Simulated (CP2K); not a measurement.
# C2H5FOSi (SMILES C=C(F)O[SiH3]): levels of theory compared

Wanted: a comparison of 3 runs (PM6, GFN0-xTB, GFN1-xTB) of C2H5FOSi. 

The results are computed with CP2K 2026.2.

2 further runs of the same task are left out: 2 set aside as unsound or not needed.

## 1. The system as given

C2H5FOSi: 10 atoms, total charge 0, spin state singlet. As SMILES, `C=C(F)O[SiH3]`. The shape is that of a GFN2-xTB optimisation. This is one conformer, not always the lowest.

Bond lengths: C1–C2 1.320 Å, C2–F3 1.359 Å, C2–O4 1.314 Å, O4–Si5 1.650 Å, C1–H6 1.072 Å, C1–H7 1.071 Å, Si5–H8 1.453 Å, Si5–H9 1.461 Å, Si5–H10 1.461 Å. Some angles: C1–C2–F3 119.8°, C1–C2–O4 126.7°, F3–C2–O4 113.4°, C2–O4–Si5 130.1°, C2–C1–H6 120.6°, C2–C1–H7 120.3°, O4–Si5–H8 97.6°, O4–Si5–H9 109.5°, O4–Si5–H10 109.5°, H6–C1–H7 119.1°.

## 2. The energy at PM6 (run 1)

Contents of molecule.xyz:

```xyz
10

C     -1.336290     0.822590     1.399600
C     -0.294040     0.436190     0.687060
F      0.958530     0.795130     1.072170
O     -0.316410    -0.291430    -0.407250
Si     0.924630    -0.826470    -1.353280
H     -1.204090     1.418090     2.280990
H     -2.327500     0.543760     1.103220
H      0.123450    -1.536640    -2.335970
H      1.809350    -1.678280    -0.562190
H      1.662380     0.317070    -1.884320
```

Contents of qs.inp:

```
&global
  project_name qs
  run_type ENERGY
  print_level MEDIUM
&end

&force_eval
  method Quickstep
  &dft
    charge 0
    multiplicity 1
    ! Quickstep
    &qs
      method PM6
      eps_default 1.0E-08
      &se
        &coulomb
          cutoff [angstrom] 50
          rc_range [angstrom] 0
        &end
        &exchange
          cutoff [angstrom] 50
          rc_range [angstrom] 0
        &end
      &end
    &end
    ! no periodic images
    &poisson
      periodic NONE
      poisson_solver ANALYTIC
    &end
    ! SCF settings
    &scf
      scf_guess ATOMIC
      eps_scf 1.0E-07
      max_scf 30
      &ot ON
        minimizer DIIS
        preconditioner FULL_ALL
      &end
      &outer_scf
        eps_scf 1.0E-07
        max_scf 10
      &end
    &end
    ! extra output
    &print
      &moments
        periodic F
        reference COM
        max_moment 1
      &end
      &mo_cubes
        nlumo 5
        nhomo -1
        write_cube F
      &end
      &hirshfeld OFF
      &end
    &end
  &end
  ! structure
  &subsys
    &cell
      abc [angstrom] 16.1 15.1 16.6
      periodic NONE
    &end
    &topology
      coord_file_name molecule.xyz
      coord_file_format XYZ
      &center_coordinates
      &end
    &end
  &end
&end
```

The run is started by

```
$ OMP_NUM_THREADS=1 cp2k.psmp -i qs.inp -o qs.out
```

The program printed:

```text
CP2K| version string:                                       CP2K version 2026.2
[...]
 GLOBAL| Method name                                                        CP2K
[...]
 GLOBAL| Run type                                                         ENERGY
[...]
                             - Atoms:                                         10
[...]
                             - Spherical basis functions:                     30
[...]
 Number of electrons:                                                         30
[...]
     1 OT DIIS     0.15E+00    0.0     0.33936086       -36.0476890240 -3.60E+01
[...]
    14 OT DIIS     0.15E+00    0.0     0.00000009       -42.2123740601 -1.63E-12
  *** SCF run converged in    14 steps ***
  Core-core repulsion energy [eV]:                           2159.36369716892932
  Core Hamiltonian energy [eV]:                             -1886.23815425423686
  Two-electron integral energy [eV]:                        -2843.56531391905401
  Electronic energy [eV]:                                   -3308.02081121376386
  Total energy [eV]:                                        -1148.65711404483454
  Atomic reference energy [eV]:                              1144.57088900309463
  Heat of formation [kcal/mol]:                               -94.23059549282051
[...]
 SE_DIPOLE| Moment [Debye]         -0.23289143       0.30514241       0.47465233
 SE_DIPOLE| Derivative [a.u.]       0.00000000       0.00000000       0.00000000
 *** WARNING in qs_scf_post_se.F:140 :: Printing of MO cube files not ***
 *** implemented for Semi-Empirical method.                           ***
 ENERGY| Total FORCE_EVAL ( QS ) energy [hartree]            -42.212374060060078
[...]
```

Run time: 0.46 s. Hardware: 1 thread of Arm Neoverse V2, shared host.

## 3. Energy and forces at GFN0-xTB (run 2)

molecule.xyz is that of step 2.

Contents of run.py:

```python
import numpy as np
from ase.io import read
from ase.calculators.cp2k import CP2K

atoms = read("molecule.xyz")
atoms.set_cell([20.1, 19.1, 20.6])
atoms.center()
template = """
&FORCE_EVAL
 METHOD Quickstep
 &DFT
  &QS
   METHOD XTB
   EPS_DEFAULT 1.0E-10
   &XTB
    GFN_TYPE 0
    CHECK_ATOMIC_CHARGES F
   &END XTB
  &END QS
  &POISSON
   PERIODIC NONE
   POISSON_SOLVER ANALYTIC
  &END POISSON
  &SCF
   SCF_GUESS ATOMIC
   EPS_SCF 1.0E-06
   MAX_SCF 150
   ADDED_MOS 4
   &DIAGONALIZATION
    ALGORITHM STANDARD
   &END DIAGONALIZATION
   &MIXING
    METHOD DIRECT_P_MIXING
    ALPHA 0.4
   &END MIXING
   &SMEAR ON
    METHOD FERMI_DIRAC
    ELECTRONIC_TEMPERATURE [K] 300
   &END SMEAR
  &END SCF
  &PRINT
   &MOMENTS
    PERIODIC F
    REFERENCE COM
    MAX_MOMENT 1
   &END MOMENTS
   &MO ON
    ENERGIES T
    OCCUPATION_NUMBERS T
    NDIGITS 6
    &EACH
     QS_SCF 0
    &END EACH
    ADD_LAST NUMERIC
   &END MO
   &HIRSHFELD OFF
   &END HIRSHFELD
  &END PRINT
 &END DFT
 &SUBSYS
 &END SUBSYS
&END FORCE_EVAL
"""
calc = CP2K(command="cp2k.psmp -s", label="mol", inp=template, basis_set=None, basis_set_file=None, potential_file=None, pseudo_potential=None, xc=None, cutoff=None, max_scf=None, charge=None, uks=False,
            force_eval_method=None, print_level="LOW", poisson_solver=None, stress_tensor=False)
atoms.calc = calc
print("E / eV:", round(atoms.get_potential_energy(), 6))
forces = atoms.get_forces()
print(np.array2string(forces, precision=5, suppress_small=True))
print("largest force / (eV/A): %.4f" % np.linalg.norm(forces, axis=1).max())
```

The run is started by

```
$ OMP_NUM_THREADS=1 python run.py
```

The program printed:

```text
E / eV: -434.620413
[[ 0.16807  0.05094  0.05638]
 [ 1.41748 -0.23458 -0.52713]
 [-1.22528 -0.28659 -0.27958]
 [ 0.47003  0.10811  0.11093]
 [-0.80274  0.51161  0.86238]
 [-0.07071  0.10465  0.16512]
 [-0.17176 -0.01833 -0.00651]
 [ 0.20074 -0.07743 -0.13971]
 [ 0.00058  0.00731 -0.17851]
 [ 0.01359 -0.16568 -0.06337]]
largest force / (eV/A): 1.5304
```

mol.out:

```text
CP2K| version string:                                       CP2K version 2026.2
 CP2K| Input file name                                                   mol.inp

[... 22 lines left out ...]
 *** WARNING in qs_kind_types.F:2330 :: Information provided in the input ***
[... 51 lines left out ...]
  Core Hamiltonian energy:                                    -16.00865429017225
[... 2 lines left out ...]
  Charge equilibration energy:                                 -0.10210503908737
[... 2 lines left out ...]
  Fermi energy:                                                -0.26560834263547
[... 4 lines left out ...]
 TB_DIPOLE| Ref. Point [Bohr]      19.88328222      18.32158510      19.50585496
[... 2 lines left out ...]
 TB_DIPOLE| Derivative [a.u.]       0.00000000       0.00000000       0.00000000
[... 42 lines left out ...]
 -------------------------------------------------------------------------------
```

It took 0.64 s on 1 thread of Arm Neoverse V2, shared host.

## 4. Energy and forces at GFN1-xTB (run 3)

Contents of molecule.inp:

```
&GLOBAL
  PROJECT molecule
  RUN_TYPE ENERGY_FORCE
  PRINT_LEVEL MEDIUM
&END

&FORCE_EVAL
  METHOD QS
  &DFT
    &QS
      METHOD XTB
      EPS_DEFAULT 1.0E-10
      &XTB
        GFN_TYPE 1
        CHECK_ATOMIC_CHARGES F
      &END
    &END
    &POISSON
      PERIODIC NONE
      POISSON_SOLVER ANALYTIC
    &END
    &SCF
      SCF_GUESS ATOMIC
      EPS_SCF 1.0E-07
      MAX_SCF 80
      ADDED_MOS 8
      MAX_DIIS 2
      EPS_DIIS 0.5
      &DIAGONALIZATION
        ALGORITHM STANDARD
      &END
      &MIXING
        METHOD BROYDEN_MIXING
        ALPHA 0.4
        NBUFFER 8
      &END
      &SMEAR ON
        METHOD FERMI_DIRAC
        ELECTRONIC_TEMPERATURE [K] 300
      &END
    &END
    &PRINT
      &MOMENTS
        PERIODIC F
        REFERENCE COM
        MAX_MOMENT 1
      &END
      &MO ON
        ENERGIES T
        OCCUPATION_NUMBERS T
        NDIGITS 6
        &EACH
          QS_SCF 0
        &END
        ADD_LAST NUMERIC
      &END
      &HIRSHFELD OFF
      &END
    &END
  &END
  &SUBSYS
    &CELL
      ABC 12.1 11.1 12.6
      PERIODIC NONE
    &END
    &COORD
      C      4.972785     6.502685     7.727090
      C      6.015035     6.116285     7.014550
      F      7.267605     6.475225     7.399660
      O      5.992665     5.388665     5.920240
      Si     7.233705     4.853625     4.974210
      H      5.104985     7.098185     8.608480
      H      3.981575     6.223855     7.430710
      H      6.432525     4.143455     3.991520
      H      8.118425     4.001815     5.765300
      H      7.971455     5.997165     4.443170
    &END
  &END
  &PRINT
    &FORCES ON
    &END
  &END
&END
```

The run is started by

```
$ OMP_NUM_THREADS=1 cp2k.psmp -i molecule.inp -o molecule.out
```

The program printed:

```text
CP2K| version string:                                       CP2K version 2026.2
[...]
 GLOBAL| Method name                                                        CP2K
[...]
 GLOBAL| Run type                                                   ENERGY_FORCE
[...]
                             - Atoms:                                         10
[...]
                             - Spherical basis functions:                     35
[...]
 Number of electrons:                                                         30
[...]
     1 NoMix/Diag. 0.40E+00    0.0     0.82540225       -18.5045273648 -1.85E+01
[...]
    47 Broy./Diag. 0.40E+00    0.0     0.00000009       -18.6888566161  1.12E-07
  *** SCF run converged in    47 steps ***
[...]
  Fermi energy:                                                -0.27130491824538
[...]
 TB_DIPOLE| Moment [Debye]         -0.44578977      -0.35165453      -0.46289567
 TB_DIPOLE| Derivative [a.u.]       0.00000000       0.00000000       0.00000000
[...]
 ENERGY| Total FORCE_EVAL ( QS ) energy [hartree]            -18.688856616295471
 FORCES| Atomic forces [hartree/bohr]
 FORCES|   Atom     x               y               z               |f|
 FORCES|      1  5.91227900E-03 -2.26203819E-04 -1.07040456E-03   6.01265142E-03
 FORCES|      2 -6.27569827E-03  1.25923961E-02  1.96222801E-02   2.41451176E-02
 FORCES|      3 -8.67201942E-03 -4.95431404E-03 -6.36251342E-03   1.18419055E-02
 FORCES|      4  1.46736918E-02 -2.99461635E-03 -6.15382661E-03   1.61911872E-02
 FORCES|      5 -1.94743215E-03 -3.35619398E-03 -4.85707778E-03   6.21673022E-03
 FORCES|      6 -3.76159474E-04  2.02780684E-03  3.10575550E-03   3.72816493E-03
 FORCES|      7 -3.54835366E-03 -8.58443811E-04 -8.69801445E-04   3.75290474E-03
 FORCES|      8  5.63863129E-03  1.64856976E-04 -3.82427728E-04   5.65398900E-03
 FORCES|      9 -2.94285652E-03  2.07337852E-03 -3.68255414E-03   5.14980660E-03
 FORCES|     10 -2.46208266E-03 -4.46866646E-03  6.50570122E-04   5.14335226E-03
 FORCES| Sum     2.03396328E-16 -2.52402266E-16 -1.53414607E-16
 FORCES| Total atomic force                                       3.58626563E-16
[...]
```

Wall time 0.28 s (1 thread of Arm Neoverse V2, shared host).

## 5. The series

| run | level | task | SCF convergence threshold | energy (Eh) | dipole moment (D) | wall time |
| --- | --- | --- | --- | --- | --- | --- |
| 1 | PM6 | energy | 1e-07 | -42.212374 | 0.61 | 0.46 s |
| 2 | GFN0-xTB | gradient | 1e-06 | -15.972007 | 2.46 | 0.64 s |
| 3 | GFN1-xTB | gradient | 1e-07 | -18.688857 | 0.73 | 0.28 s |

## 6. What came out

| quantity | value |
| --- | --- |
| run 3: total energy | -18.68886 Eh |
| run 3: dipole moment (from atomic charges alone) | 0.73 D |
| run 3: HOMO energy | -11.86 eV |
| run 3: LUMO energy | -6.49 eV |
| run 3: HOMO–LUMO gap | 5.37 eV |
| run 3: dispersion energy | -7.49 kJ/mol |
| run 3: largest force on an atom | 1.242 eV/Å |

In words: The dipole moment (its size) runs from 0.61 D (PM6) to 2.46 D (GFN0-xTB). Some of these are taken from atomic charges alone. Force-field and semi-empirical energies have zeros of their own, so their totals don't compare. All runs together took 1.4 s, the longest 0.64 s.
